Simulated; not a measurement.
# RaHgO2 (BaHgO2-type): the equilibrium volume, part 2 of 4

At what volume is RaHgO2 (BaHgO2-type) free of pressure? The cell was built by placing the elements on the sites of a structure type; the runs don't test whether it is the stable form.

DFT PBE, scalar-relativistic, plane waves, PAW. The steps go on from the part before.

## (4) Stepping to 28.045 Å³/atom, shape and atoms relaxed (PBE, 6×6×6 mesh)

Contents of input.yaml:

```yaml
crystal:
  lattice:
    - [2.2241757919, 1.2841284922, 6.5462017985]
    - [-2.2241757919, 1.2841284922, 6.5462017985]
    - [0.0, -2.5682569844, 6.5462017985]
  atoms:
    - { symbol: Ra, position: [0.5, 0.5, 0.5] }
    - { symbol: Hg, position: [0.0, 0.0, 0.0] }
    - { symbol: O, position: [0.8989776861, 0.8989776861, 0.8989776861] }
    - { symbol: O, position: [0.1010223139, 0.1010223139, 0.1010223139] }
basis:
  ecutwfc: 600
  ecutrho_ratio: 5
kpoints:
  mp_grid: { grid: [6, 6, 6] }
hamiltonian:
  xc: pbe
scf:
  occupations: { method: gaussian, width: 0.05 }
output:
  forces: true
  stress: true
  eigenvalues: true
relax:
  f_tol: 0.01
  max_steps: 40
  cell: { stress_tol: 0.1, fix: [volume] }
```

Log:

```text
Warning: RAYON_NUM_THREADS=2 ignored (pool sized by the plan → 2); use --threads N
basis.fft_grid_basis auto: the FFT boxes are laid along the combinations [[1, 0, -1], [0, 1, -1], [0, 0, 1]] of the cell's own vectors, 4.448, 4.448 and 7.032 Å long. The dense box has 40×40×64 points. Along the cell's own vectors, as sized, it would have 64×64×64, 2.56 times as many. Of the 12 symmetry operations that the crystal satisfies within crystal.symmetry.tolerance (time reversal apart; of a slab, those that keep its plane) the dense box along the cell's own vectors carries 12, and the one as laid loses 8 of those. basis.fft_grid_basis: typed keeps the cell's own vectors: state it where this run's energies or levels are differenced outside the engine with another run's, or held beside a run that keeps those vectors.
Engine: dft, x86_64-unknown-linux-gnu
Pseudopotentials: kind: paw
Pseudopotential: Ra, paw, valence charge 20, recommended cutoff 540 eV (normal), Ra.paw
Pseudopotential: Hg, paw, valence charge 20, recommended cutoff 420 eV (normal), Hg.paw
Pseudopotential: O, paw, valence charge 6, recommended cutoff 420 eV (normal), O.paw
Functional definition: PBE
  parameter kappa = 0.804
  parameter beta = 0.06672455060314922
  exchange = pbe_x(kappa = kappa, mu = beta*pi^2/3)
  correlation = pbe_c(beta = beta)
Crystal: 4 atoms, lattice volume = 112.181 Å³
Basis set: ecut = 600 eV, 3735 PW (Γ), FFT grids on a1−a3, a2−a3, a3, exchange–correlation on 80×80×128 points (8 copies of the dense FFT grid, shifted against one another)
Bands: 32, of which v1, the nominal top of the filled ones, is band 26 counted from 1 (25 counted from 0)
Symmetry: 12 space group operations
Space group: R-3m (ITA 166), of the structure as read, at distance tolerance 4.8e-5 Å
k-points: 32 of 216
Non-local potential: Ra, projectors of the file, l = 0: 3, l = 1: 3, l = 2: 3, l = 3: 3
Non-local potential: Hg, projectors of the file, l = 0: 3, l = 1: 2, l = 2: 2, l = 3: 1
Non-local potential: O, projectors of the file, l = 0: 2, l = 1: 2, l = 2: 1
PAW form: soft (Blöchl's): semilocal exchange-correlation on the pseudo side does not see the compensation charge
PAW one-centre angular grid: Ra, 590 points (default); XC on 64 Gauss nodes
PAW one-centre angular grid: Hg, 590 points (default); XC on 64 Gauss nodes
PAW one-centre angular grid: O, 110 points (default); XC on 64 Gauss nodes
Initial density: superposition of atomic densities (chi_scale 0.1, normalization cell, long waves kept (reshape's long-wave potential 0.05 eV rms))
Initial wavefunctions: pseudopotential atomic-orbital guess
Functional: x = pbe(κ = 0.804, μ = 0.2195149727645171), c = pbe(β = 0.06672455060314922)
SCF iter   1: F=—  HF=-30311.802953 eV  |F-HF|=—  |Δ(HF+E_count)|=         —  Δρ=7.80e-2  dr2=1.22e1  ethr=3.10e-3  ⟨swp⟩=11.9  Hψ=6143  notcnv=0  defer=1
preconditioner: auto → Resta (q_TF=auto, 2.400 Å⁻¹)  ε∞=4.5  [insulator: Δε(μ)=1.592 eV  Ē_g=10.613 eV  σ=0.050 eV  W_gap=1.00  n_scr=28 (ndim 8)  ℏωp=19.8 eV  f_vac=0.120  D(μ)=0.00/eV (n_scr^D=0)  ε∞_Penn≈4.5]
SCF iter   2: F=—  HF=-30308.880763 eV  |F-HF|=—  |Δ(HF+E_count)|=    2.92e0  Δρ=3.30e-2  dr2=3.04e0  ethr=3.10e-3  ⟨swp⟩=4.6  Hψ=2275  notcnv=0  defer=40
SCF iter   3: F=—  HF=-30308.088944 eV  |F-HF|=—  |Δ(HF+E_count)|=   7.92e-1  Δρ=2.29e-2  dr2=8.76e-1  ethr=3.10e-3  ⟨swp⟩=4.8  Hψ=2028  notcnv=0  defer=40
SCF iter   4: F=—  HF=-30307.803619 eV  |F-HF|=—  |Δ(HF+E_count)|=   2.85e-1  Δρ=5.60e-3  dr2=9.42e-2  ethr=1.69e-3  ⟨swp⟩=4.1  Hψ=2087  notcnv=0  defer=43
SCF iter   5: F=—  HF=-30307.785950 eV  |F-HF|=—  |Δ(HF+E_count)|=   1.77e-2  Δρ=2.46e-3  dr2=1.09e-2  ethr=1.81e-4  ⟨swp⟩=5.0  Hψ=1927  notcnv=0  defer=43
SCF iter   6: F=—  HF=-30307.790894 eV  |F-HF|=—  |Δ(HF+E_count)|=   4.94e-3  Δρ=8.51e-4  dr2=1.07e-3  ethr=2.10e-5  ⟨swp⟩=2.2  Hψ=1866  notcnv=0  defer=43
SCF iter   7: F=—  HF=-30307.791979 eV  |F-HF|=—  |Δ(HF+E_count)|=   1.09e-3  Δρ=1.94e-4  dr2=4.57e-5  ethr=2.05e-6  ⟨swp⟩=2.1  Hψ=1572  notcnv=0  defer=43
SCF iter   8: F=—  HF=-30307.792242 eV  |F-HF|=—  |Δ(HF+E_count)|=   2.63e-4  Δρ=4.20e-5  dr2=2.21e-6  ethr=8.79e-8  ⟨swp⟩=2.1  Hψ=1451  notcnv=0  defer=43
SCF iter   9: F=-30307.792251 eV  HF=-30307.792250 eV  |F-HF|=4.30e-7  |Δ(HF+E_count)|=   7.99e-6  Δρ=8.82e-6  dr2=9.58e-8  ethr=1.92e-10  ⟨swp⟩=14.4  Hψ=7640  notcnv=0
SCF 1 converged in 9 iterations: F = -30307.792251 eV  dr2 = 9.58e-8
relax step   1: F+E_penalty+E_count = -30307.79225053 eV  Δ(F+E_penalty+E_count) = +0.000e0 eV  max|allowed force component| = 1.368e-1 eV/Å  Δτ_max = 0.0000 Å  P = -1.784 GPa  Ω = 112.181 Å³  fix = [volume]  reactions: volume -1.784 GPa  (9 SCF iters, dr2 threshold 1.00e-7 eV, accepted)
[... 11 lines left out ...]
relax step   2: F+E_penalty+E_count = -30307.79358732 eV  Δ(F+E_penalty+E_count) = -1.337e-3 eV  max|allowed force component| = 3.381e-2 eV/Å  Δτ_max = 0.0014 Å  P = -1.979 GPa  Ω = 112.181 Å³  energy of the carried Pulay correction = +3.837e-18 eV  fix = [volume]  reactions: volume -1.979 GPa  (5 SCF iters, dr2 threshold 4.00e-7 eV, accepted)
[... 7 lines left out ...]
relax step   3: F+E_penalty+E_count = -30307.79364124 eV  Δ(F+E_penalty+E_count) = -5.392e-5 eV  max|allowed force component| = 7.045e-3 eV/Å  Δτ_max = 0.0021 Å  P = -2.026 GPa  Ω = 112.181 Å³  fix = [volume]  reactions: volume -2.026 GPa  (4 SCF iters, dr2 threshold 7.14e-8 eV, accepted)
[... 11 lines left out ...]
relax step   4: F+E_penalty+E_count = -30307.79364859 eV  Δ(F+E_penalty+E_count) = -7.348e-6 eV  max|allowed force component| = 7.009e-3 eV/Å  Δτ_max = 0.0000 Å  P = -2.026 GPa  Ω = 112.181 Å³  fix = [volume]  reactions: volume -2.026 GPa  stress off target by 2.38e-4 GPa on what of the cell is left free  SCF on the basis re-selected at this cell (its energy is not comparable with the rows above)  (6 SCF iters)
basis re-selected at this cell: Δ(F+E_penalty+E_count) = -7.348e-6 eV, ΔP = +0.000 GPa vs the last step (what re-selecting the basis moved, of the pressure what is left beyond the Pulay correction that the steps carried, after the strain that the cell walked since its last selection, with what the two solves' SCF thresholds leave and, on support functions, any second-order correction that the steps lacked; it is no measure of the basis error at this ecutwfc). This SCF's stress stands 2.38e-4 GPa from its target on what of the cell is left free (relax.cell.stress_tol is 1.00e-1 GPa) and its largest allowed force component is 7.01e-3 eV/Å (relax.f_tol is 1.00e-2 eV/Å): within both
SCF converged after 6 iterations
Free energy (F): -30307.793649 eV
Harris-Foulkes:  -30307.793649 eV  (|F-HF|=1.97e-9)
Internal energy: -30307.793649 eV  (E = F + TS)
E sigma→0 (E₀):  -30307.793649 eV
Fermi energy:    7.162150 eV
--- Per-component energies (eV) ---
  E_band       = -1146.711972
  E_kinetic    = 1274.085013
  E_local      = -7546.146880  (includes V_loc(G=0)·N_el)
  E_nonlocal   = 653.141597
  E_hartree    = 3024.489433
  E_xc         = -966.171472
  E_vxc        = -644.799390  (∫ρ·V_xc dr)
  E_paw        = -21686.825608  (= ΣΔE_a)
  E_vpaw       = -931.971570  (= ΣTr[D̂ρ^β])
  E_aug_tail   = 0.000634  (compensation charges beyond the density's cutoff)
  E_ewald      = -5060.366364
  E_smearing   = -0.000000  (= −TS)
  E_closure    = 0.000000  (closes the sum)
  Σ components = -30307.793649   (vs F -30307.793649, Δ=0.00e0)
--- Forces (eV/Å), atoms counted from 1 ---
  atom   1  Ra    -0.00000000    -0.00000000     0.00000000
  atom   2  Hg    -0.00000000     0.00000000    -0.00000000
  atom   3  O      0.00000000     0.00000000     0.00700911
  atom   4  O     -0.00000000    -0.00000000    -0.00700911
  max |Σ_I F_I| component: 9.25e-18 eV/Å
--- Stress (GPa, compression-positive) ---
       -2.025776       0.000000       0.000000
        0.000000      -2.025776       0.000000
        0.000000       0.000000      -2.026134
  P = ⅓ Tr σ = -2.0259 GPa (-20.259 kbar)
--- Band table (eV; the first three rows and the last of 32) ---
  k-point 0: bands = ["-107.8212", "-56.3753", "-56.2012", "-56.2012", "-55.2128", "-55.1988", "-55.1988", "-55.1725", "-55.1725", "-21.2211", "-10.2473", "-9.7596", "-2.8924", "-2.7343", "-2.7343", "-0.3838", "0.1056", "0.1056", "0.4648", "0.4648", "2.2764", "4.2770", "5.2464", "5.2464", "5.2873", "5.2873", "8.2146", "12.5614", "12.6267", "12.9292", "12.9292", "13.1909"]
[... 3 lines left out ...]
--- Relaxed structure (3 steps of the walk, 3 accepted, 1 SCFs on fresh bases) ---
  F+E_penalty+E_count = -30307.79364859 eV   max|allowed force component| = 7.009e-3 eV/Å   (the final SCF, on the basis selected at the relaxed cell)
  cell:  # Å, volume = 112.1807 Å³
    - [2.2199167958923915, 1.281669559687043, 6.571344175154375]
    - [-2.2199167958923915, 1.281669559687043, 6.571344175154375]
    - [-5.7916753015467425e-34, -2.563339119374087, 6.571344175154375]
  atoms:
    - { symbol: Ra, position: [0.5, 0.5, 0.5] }
    - { symbol: Hg, position: [5.520769681201184e-21, 5.520769681201184e-21, 5.520769681201162e-21] }
    - { symbol: O, position: [0.8989414271588231, 0.8989414271588231, 0.8989414271588231] }
    - { symbol: O, position: [0.10105857284117689, 0.10105857284117689, 0.10105857284117689] }
```

It took 35 s on 2 threads of an x86-64 CPU, shared host; peak memory 0.79 GiB.

The steps of the relaxation:

| step | energy from step 1 (meV/atom) | largest force component (eV/Å) | pressure (GPa) | volume (Å³/atom) |
| --- | --- | --- | --- | --- |
| 1 | 0.0 | 0.137 | -1.78 | 28.045 |
| 2 | -0.3 | 0.034 | -1.98 | 28.045 |
| 3 | -0.3 | 0.007 | -2.03 | 28.045 |
| 4 | -0.3 | 0.007 | -2.03 | 28.045 |

Step 1 is the start. Step 4 repeats the geometry before it on a plane-wave basis chosen anew for the final cell, which leaves the energy as it was. The run keeps the 12 symmetry operations that it found, so it can't reach a distortion that breaks them.

Result: volume 28.045 Å³/atom, pressure -2.03 GPa, gap on the mesh 2.11 eV.

## (5) Next volume: 26.643 Å³/atom, shape and atoms relaxed (PBE, 6×6×6 mesh)

Contents of input.yaml:

```yaml
crystal:
  lattice:
    - [2.1822838173, 1.2599421494, 6.4599439394]
    - [-2.1822838173, 1.2599421494, 6.4599439394]
    - [0.0, -2.5198842988, 6.4599439394]
  atoms:
    - { symbol: Ra, position: [0.5, 0.5, 0.5] }
    - { symbol: Hg, position: [0.0, 0.0, 0.0] }
    - { symbol: O, position: [0.8989414272, 0.8989414272, 0.8989414272] }
    - { symbol: O, position: [0.1010585728, 0.1010585728, 0.1010585728] }
basis:
  ecutwfc: 600
  ecutrho_ratio: 5
kpoints:
  mp_grid: { grid: [6, 6, 6] }
hamiltonian:
  xc: pbe
scf:
  occupations: { method: gaussian, width: 0.05 }
output:
  forces: true
  stress: true
  eigenvalues: true
relax:
  f_tol: 0.04
  max_steps: 40
  cell: { stress_tol: 0.4, fix: [volume] }
```

Log:

```text
Warning: RAYON_NUM_THREADS=2 ignored (pool sized by the plan → 2); use --threads N
basis.fft_grid_basis auto: the FFT boxes are laid along the combinations [[1, 0, -1], [0, 1, -1], [0, 0, 1]] of the cell's own vectors, 4.365, 4.365 and 6.934 Å long. The dense box has 40×40×64 points. Along the cell's own vectors, as sized, it would have 64×64×64, 2.56 times as many. Of the 12 symmetry operations that the crystal satisfies within crystal.symmetry.tolerance (time reversal apart; of a slab, those that keep its plane) the dense box along the cell's own vectors carries 12, and the one as laid loses 8 of those. basis.fft_grid_basis: typed keeps the cell's own vectors: state it where this run's energies or levels are differenced outside the engine with another run's, or held beside a run that keeps those vectors.
Engine: dft, x86_64-unknown-linux-gnu
Pseudopotentials: kind: paw
Pseudopotential: Ra, paw, valence charge 20, recommended cutoff 540 eV (normal), Ra.paw
Pseudopotential: Hg, paw, valence charge 20, recommended cutoff 420 eV (normal), Hg.paw
Pseudopotential: O, paw, valence charge 6, recommended cutoff 420 eV (normal), O.paw
Functional definition: PBE
  parameter kappa = 0.804
  parameter beta = 0.06672455060314922
  exchange = pbe_x(kappa = kappa, mu = beta*pi^2/3)
  correlation = pbe_c(beta = beta)
Crystal: 4 atoms, lattice volume = 106.572 Å³
Basis set: ecut = 600 eV, 3565 PW (Γ), FFT grids on a1−a3, a2−a3, a3, exchange–correlation on 80×80×128 points (8 copies of the dense FFT grid, shifted against one another)
Bands: 32, of which v1, the nominal top of the filled ones, is band 26 counted from 1 (25 counted from 0)
Symmetry: 12 space group operations
Space group: R-3m (ITA 166), of the structure as read, at distance tolerance 4.7e-5 Å
k-points: 32 of 216
Non-local potential: Ra, projectors of the file, l = 0: 3, l = 1: 3, l = 2: 3, l = 3: 3
Non-local potential: Hg, projectors of the file, l = 0: 3, l = 1: 2, l = 2: 2, l = 3: 1
Non-local potential: O, projectors of the file, l = 0: 2, l = 1: 2, l = 2: 1
PAW form: soft (Blöchl's): semilocal exchange-correlation on the pseudo side does not see the compensation charge
PAW one-centre angular grid: Ra, 590 points (default); XC on 64 Gauss nodes
PAW one-centre angular grid: Hg, 590 points (default); XC on 64 Gauss nodes
PAW one-centre angular grid: O, 110 points (default); XC on 64 Gauss nodes
Initial density: superposition of atomic densities (chi_scale 0.1, normalization cell, long waves kept (reshape's long-wave potential 0.05 eV rms))
Initial wavefunctions: pseudopotential atomic-orbital guess
Functional: x = pbe(κ = 0.804, μ = 0.2195149727645171), c = pbe(β = 0.06672455060314922)
SCF iter   1: F=—  HF=-30311.956372 eV  |F-HF|=—  |Δ(HF+E_count)|=         —  Δρ=7.82e-2  dr2=1.23e1  ethr=3.10e-3  ⟨swp⟩=12.0  Hψ=6080  notcnv=0
preconditioner: auto → Resta (q_TF=auto, 2.421 Å⁻¹)  ε∞=4.5  [insulator: Δε(μ)=1.809 eV  Ē_g=10.815 eV  σ=0.050 eV  W_gap=1.00  n_scr=28 (ndim 8)  ℏωp=20.3 eV  f_vac=0.102  D(μ)=0.00/eV (n_scr^D=0)  ε∞_Penn≈4.5]
SCF iter   2: F=—  HF=-30308.943854 eV  |F-HF|=—  |Δ(HF+E_count)|=    3.01e0  Δρ=3.25e-2  dr2=3.05e0  ethr=3.10e-3  ⟨swp⟩=4.5  Hψ=2262  notcnv=0  defer=42
SCF iter   3: F=—  HF=-30308.106410 eV  |F-HF|=—  |Δ(HF+E_count)|=   8.37e-1  Δρ=2.47e-2  dr2=8.73e-1  ethr=3.10e-3  ⟨swp⟩=4.6  Hψ=2024  notcnv=0  defer=43
SCF iter   4: F=—  HF=-30307.835036 eV  |F-HF|=—  |Δ(HF+E_count)|=   2.71e-1  Δρ=5.88e-3  dr2=9.66e-2  ethr=1.68e-3  ⟨swp⟩=4.1  Hψ=1889  notcnv=0  defer=44
SCF iter   5: F=—  HF=-30307.816332 eV  |F-HF|=—  |Δ(HF+E_count)|=   1.87e-2  Δρ=2.58e-3  dr2=1.08e-2  ethr=1.86e-4  ⟨swp⟩=4.7  Hψ=1859  notcnv=0  defer=44
SCF iter   6: F=—  HF=-30307.820960 eV  |F-HF|=—  |Δ(HF+E_count)|=   4.63e-3  Δρ=8.51e-4  dr2=1.01e-3  ethr=2.08e-5  ⟨swp⟩=2.1  Hψ=1876  notcnv=0  defer=44
SCF iter   7: F=—  HF=-30307.822013 eV  |F-HF|=—  |Δ(HF+E_count)|=   1.05e-3  Δρ=2.04e-4  dr2=4.46e-5  ethr=1.93e-6  ⟨swp⟩=2.0  Hψ=1553  notcnv=0  defer=44
SCF iter   8: F=—  HF=-30307.822128 eV  |F-HF|=—  |Δ(HF+E_count)|=   1.16e-4  Δρ=4.50e-5  dr2=2.15e-6  ethr=8.57e-8  ⟨swp⟩=2.1  Hψ=1465  notcnv=0  defer=44
SCF iter   9: F=-30307.822136 eV  HF=-30307.822135 eV  |F-HF|=3.84e-7  |Δ(HF+E_count)|=   7.27e-6  Δρ=9.25e-6  dr2=9.32e-8  ethr=1.92e-10  ⟨swp⟩=14.1  Hψ=7570  notcnv=0
SCF 1 converged in 9 iterations: F = -30307.822136 eV  dr2 = 9.32e-8
relax step   1: F+E_penalty+E_count = -30307.82213570 eV  Δ(F+E_penalty+E_count) = +0.000e0 eV  max|allowed force component| = 4.528e-1 eV/Å  Δτ_max = 0.0000 Å  P = +0.525 GPa  Ω = 106.572 Å³  fix = [volume]  reactions: volume +0.525 GPa  (9 SCF iters, dr2 threshold 1.00e-7 eV, accepted)
[... 12 lines left out ...]
relax step   2: F+E_penalty+E_count = -30307.83530469 eV  Δ(F+E_penalty+E_count) = -1.317e-2 eV  max|allowed force component| = 1.068e-1 eV/Å  Δτ_max = 0.0056 Å  P = -0.155 GPa  Ω = 106.572 Å³  energy of the carried Pulay correction = -9.486e-19 eV  fix = [volume]  reactions: volume -0.155 GPa  (6 SCF iters, dr2 threshold 4.00e-7 eV, accepted)
[... 7 lines left out ...]
relax step   3: F+E_penalty+E_count = -30307.83581232 eV  Δ(F+E_penalty+E_count) = -5.076e-4 eV  max|allowed force component| = 1.821e-2 eV/Å  Δτ_max = 0.0059 Å  P = -0.297 GPa  Ω = 106.572 Å³  energy of the carried Pulay correction = +3.794e-18 eV  fix = [volume]  reactions: volume -0.297 GPa  (4 SCF iters, dr2 threshold 4.00e-7 eV, accepted)
[... 10 lines left out ...]
relax step   4: F+E_penalty+E_count = -30307.83583566 eV  Δ(F+E_penalty+E_count) = -2.334e-5 eV  max|allowed force component| = 1.808e-2 eV/Å  Δτ_max = 0.0000 Å  P = -0.297 GPa  Ω = 106.572 Å³  fix = [volume]  reactions: volume -0.297 GPa  stress off target by 5.52e-3 GPa on what of the cell is left free  SCF on the basis re-selected at this cell (its energy is not comparable with the rows above)  (5 SCF iters)
basis re-selected at this cell: Δ(F+E_penalty+E_count) = -2.334e-5 eV, ΔP = +0.000 GPa vs the last step (what re-selecting the basis moved, of the pressure what is left beyond the Pulay correction that the steps carried, after the strain that the cell walked since its last selection, with what the two solves' SCF thresholds leave and, on support functions, any second-order correction that the steps lacked; it is no measure of the basis error at this ecutwfc). This SCF's stress stands 5.52e-3 GPa from its target on what of the cell is left free (relax.cell.stress_tol is 4.00e-1 GPa) and its largest allowed force component is 1.81e-2 eV/Å (relax.f_tol is 4.00e-2 eV/Å): within both
SCF converged after 5 iterations
Free energy (F): -30307.835836 eV
Harris-Foulkes:  -30307.835835 eV  (|F-HF|=2.34e-7)
Internal energy: -30307.835836 eV  (E = F + TS)
E sigma→0 (E₀):  -30307.835836 eV
Fermi energy:    7.752369 eV
--- Per-component energies (eV) ---
  E_band       = -1116.341515
  E_kinetic    = 1276.170647
  E_local      = -7376.652042  (includes V_loc(G=0)·N_el)
  E_nonlocal   = 653.397652
  E_hartree    = 2954.341680
  E_xc         = -966.874683
  E_vxc        = -645.770346  (∫ρ·V_xc dr)
  E_paw        = -21687.003062  (= ΣΔE_a)
  E_vpaw       = -932.170779  (= ΣTr[D̂ρ^β])
  E_aug_tail   = 0.000632  (compensation charges beyond the density's cutoff)
  E_ewald      = -5161.216660
  E_smearing   = -0.000000  (= −TS)
  E_closure    = 0.000000  (closes the sum)
  Σ components = -30307.835836   (vs F -30307.835836, Δ=0.00e0)
--- Forces (eV/Å), atoms counted from 1 ---
  atom   1  Ra    -0.00000000     0.00000000    -0.00000000
  atom   2  Hg     0.00000000     0.00000000    -0.00000000
  atom   3  O      0.00000000     0.00000000     0.01808308
  atom   4  O     -0.00000000    -0.00000000    -0.01808308
  max |Σ_I F_I| component: 4.63e-18 eV/Å
--- Stress (GPa, compression-positive) ---
       -0.299674       0.000000       0.000000
        0.000000      -0.299674       0.000000
        0.000000       0.000000      -0.291394
  P = ⅓ Tr σ = -0.2969 GPa (-2.969 kbar)
--- Band table (eV; the first three rows and the last of 32) ---
  k-point 0: bands = ["-107.3270", "-55.8875", "-55.7054", "-55.7054", "-54.4050", "-54.3912", "-54.3912", "-54.3664", "-54.3664", "-20.4614", "-9.8094", "-9.3344", "-2.1041", "-1.9656", "-1.9656", "0.0629", "0.5839", "0.5839", "0.9552", "0.9552", "2.6683", "4.7249", "5.7453", "5.7453", "5.7534", "5.7534", "8.8228", "13.2029", "13.3728", "13.6838", "13.6838", "13.9284"]
[... 3 lines left out ...]
--- Relaxed structure (3 steps of the walk, 3 accepted, 1 SCFs on fresh bases) ---
  F+E_penalty+E_count = -30307.83583566 eV   max|allowed force component| = 1.808e-2 eV/Å   (the final SCF, on the basis selected at the relaxed cell)
  cell:  # Å, volume = 106.5717 Å³
    - [2.168805263344294, 1.252160302611705, 6.540487144782404]
    - [-2.168805263344294, 1.252160302611705, 6.540487144782404]
    - [-3.8460115332660185e-34, -2.50432060522341, 6.540487144782404]
  atoms:
    - { symbol: Ra, position: [0.5, 0.5, 0.5] }
    - { symbol: Hg, position: [2.2377948016397122e-20, 2.2377948016397146e-20, 2.2377948016397594e-20] }
    - { symbol: O, position: [0.8989270204848385, 0.8989270204848385, 0.8989270204848385] }
    - { symbol: O, position: [0.10107297951516142, 0.10107297951516142, 0.10107297951516142] }
```

It took 36 s on 2 threads of an x86-64 CPU, shared host; peak memory 0.76 GiB.

Step by step:

| step | energy from step 1 (meV/atom) | largest force component (eV/Å) | pressure (GPa) | volume (Å³/atom) |
| --- | --- | --- | --- | --- |
| 1 | 0.0 | 0.453 | 0.53 | 26.643 |
| 2 | -3.3 | 0.107 | -0.15 | 26.643 |
| 3 | -3.4 | 0.018 | -0.30 | 26.643 |
| 4 | -3.4 | 0.018 | -0.30 | 26.643 |

Step 1 is the start. Step 4 repeats the geometry before it on a plane-wave basis chosen anew for the final cell, which leaves the energy as it was.

Result: volume 26.643 Å³/atom, pressure -0.30 GPa, gap on the mesh 2.14 eV.

(Part 2 of 4 ends here.)
